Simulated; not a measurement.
# C2H5ClSi (SMILES ClC1C[SiH2]1): B2PLYP/def2-SVP

Aim: the energy change on altering one bond length of C2H5ClSi at B2PLYP/def2-SVP, from 2 runs. 

Program for the calculation: unnamed code.

84 further runs of the same task are left out: 84 set aside as unsound or not needed.

## 1. The system as given

C2H5ClSi has 9 atoms, charge 0, and is taken as a singlet. SMILES: `ClC1C[SiH2]1`. The coordinates come from a PBE0-D4/def2-TZVP relaxation.

Bond lengths: Cl1–C2 1.761 Å, C2–C3 1.532 Å, C2–Si4 1.855 Å, C3–Si4 1.853 Å, C2–H5 1.084 Å, C3–H6 1.086 Å, C3–H7 1.085 Å, Si4–H8 1.475 Å, Si4–H9 1.478 Å. Some angles: Cl1–C2–C3 117.2°, Cl1–C2–Si4 122.4°, C3–C2–Si4 65.5°, C2–C3–Si4 65.7°, C2–Si4–C3 48.8°, Cl1–C2–H5 110.3°, C3–C2–H5 115.4°, Si4–C2–H5 119.3°, C2–C3–H6 115.0°, C2–C3–H7 116.2°.

## 2. A single-point energy at B2PLYP/def2-SVP

Input file run.yaml:

```yaml
crystal:
  periodic: [false, false, false]
  atoms:
    - {symbol: Cl, position_ang: [-0.610200, -0.416600, -2.254300]}
    - {symbol: C, position_ang: [-0.442600, 0.373500, -0.689900]}
    - {symbol: C, position_ang: [0.930400, 0.305100, -0.014300]}
    - {symbol: Si, position_ang: [-0.417500, -0.575100, 0.903900]}
    - {symbol: H, position_ang: [-0.899600, 1.356600, -0.714500]}
    - {symbol: H, position_ang: [1.659300, -0.322300, -0.518200]}
    - {symbol: H, position_ang: [1.345700, 1.248900, 0.324100]}
    - {symbol: H, position_ang: [-0.452800, -2.048100, 0.838700]}
    - {symbol: H, position_ang: [-1.023900, 0.031800, 2.107300]}
basis:
  gaussian:
    orbitals: def2-SVP
hamiltonian:
  xc: {name: B2PLYP}
correlation:
  frozen_orbitals: {C: 1, Cl: 5, H: 0, Si: 5}
accuracy: high
output:
  orbitals: {seedname: orbitals}
```

Started as:

```console
$ dft run run.yaml --threads 1 --pin off --max-ram 3480MiB --events-out events.jsonl --progress --plain --runs-dir runs
```

The program printed:

```text
Warning: RAYON_NUM_THREADS=1 ignored (pool sized by the plan → 1); use --threads N
Functional definition: B2PLYP
  name "B2PLYP"
  parameter a = 0.53
  parameter c = 0.27
  exchange = (1 - a)*b88_x + a*exact_x
  correlation = (1 - c)*lyp_c + c*(mp2_os + mp2_ss)
2017 factors; integrals over basis functions are off by at most 4.1e-9 eV
mean field evaluation 1: about -22528.2509 eV, gradient 3.4e1 eV
mean field evaluation 2: about -22528.6812 eV, gradient 3.4e1 eV
mean field evaluation 4: about -22531.6310 eV, gradient 3.3e0 eV
mean field evaluation 8: about -22531.6656 eV, gradient 3.3e-1 eV
mean field evaluation 16: about -22531.6659 eV, gradient 2.3e-5 eV
mean field -22531.66585049 eV, -828.0234474938 hartree, gradient 5.3e-8 eV, S^2 0.000000; 0 other end points of the search recorded, 0 dependent functions left out
12 core orbitals not correlated: weight in the atoms' cores, before any rotation towards them, 1.000 or more for the frozen orbitals, at most 0.000 for the correlated occupied ones
reference -22531.66587503 eV, -828.0234483959 hartree; 12, 12 occupied and 65, 65 virtual orbitals, 2017 factors
second order -17.09372332 eV of doubles, -0.00000000 eV of singles
Total energy: -22536.28118033 eV, -828.1930577372 hartree
```

Wall time 9.6 s (1 thread of Intel Xeon Platinum 8488C (Sapphire Rapids), shared host); peak memory 0.32 GiB.

## 3. The distorted shape, same level

Input file job.yaml:

```yaml
crystal:
  periodic: [false, false, false]
  atoms:
    - symbol: Cl
      position_ang: [-0.473113, -0.711503, -2.246921]
    - symbol: C
      position_ang: [-0.305513, 0.078597, -0.682521]
    - symbol: C
      position_ang: [1.067487, 0.010197, -0.006921]
    - symbol: Si
      position_ang: [-0.280413, -0.870003, 0.911279]
    - symbol: H
      position_ang: [-0.899600, 1.356600, -0.714500]
    - symbol: H
      position_ang: [1.796387, -0.617203, -0.510821]
    - symbol: H
      position_ang: [1.482787, 0.953997, 0.331479]
    - symbol: H
      position_ang: [-0.315713, -2.343003, 0.846079]
    - symbol: H
      position_ang: [-0.886813, -0.263103, 2.114679]
basis:
  gaussian: {orbitals: def2-SVP}
magnetization: {spin_polarized: false}
hamiltonian: {xc: {name: B2PLYP}}
correlation: {frozen_orbitals: {C: 1, Cl: 5, H: 0, Si: 5}}
accuracy: high
output: {orbitals: {seedname: orbitals}}
```

Started as:

```console
$ dft run job.yaml --threads 1 --pin off --max-ram 3480MiB --events-out events.jsonl --progress --plain --runs-dir runs
```

The program printed, cut to the lines that bear on the results:

```text
Warning: RAYON_NUM_THREADS=1 ignored (pool sized by the plan → 1); use --threads N
[... 2 set-up lines as earlier in the session ...]
[...]
2020 factors; integrals over basis functions are off by at most 3.7e-9 eV
[...]
mean field -22530.61881496 eV, -827.9849696478 hartree, gradient 7.6e-8 eV, S^2 0.000000; 0 other end points of the search recorded, 0 dependent functions left out
12 core orbitals not correlated: weight in the atoms' cores, before any rotation towards them, 1.000 or more for the frozen orbitals, at most 0.000 for the correlated occupied ones
reference -22530.61884037 eV, -827.9849705816 hartree; 12, 12 occupied and 65, 65 virtual orbitals, 2020 factors
second order -17.35871842 eV of doubles, -0.00000000 eV of singles
Total energy: -22535.30569434 eV, -828.1572092883 hartree
```

Run time: 8.1 s. Hardware: 1 thread of Intel Xeon Platinum 8488C (Sapphire Rapids), shared host; peak memory 0.32 GiB.

## 4. Summary of results

At B2PLYP/def2-SVP, 12 core orbitals frozen:

| quantity | value |
| --- | --- |
| first shape: total energy | -828.19306 Eh |
| first shape: HOMO energy (SCF part's orbitals) | -7.89 eV |
| first shape: LUMO energy (SCF part's orbitals) | 1.51 eV |
| first shape: HOMO–LUMO gap (SCF part's orbitals) | 9.39 eV |
| distorted shape: total energy | -828.15721 Eh |
| distorted shape: HOMO energy (SCF part's orbitals) | -7.87 eV |
| distorted shape: LUMO energy (SCF part's orbitals) | 1.31 eV |
| distorted shape: HOMO–LUMO gap (SCF part's orbitals) | 9.18 eV |
| energy change with the C2–H5 bond stretched from 1.084 to 1.410 Å | 0.975 eV |

What this shows: With the C2–H5 bond stretched from 1.084 to 1.410 Å the energy rises by 0.98 eV (22.5 kcal/mol). The first shape isn't relaxed at this level, so the change isn't measured from a minimum.
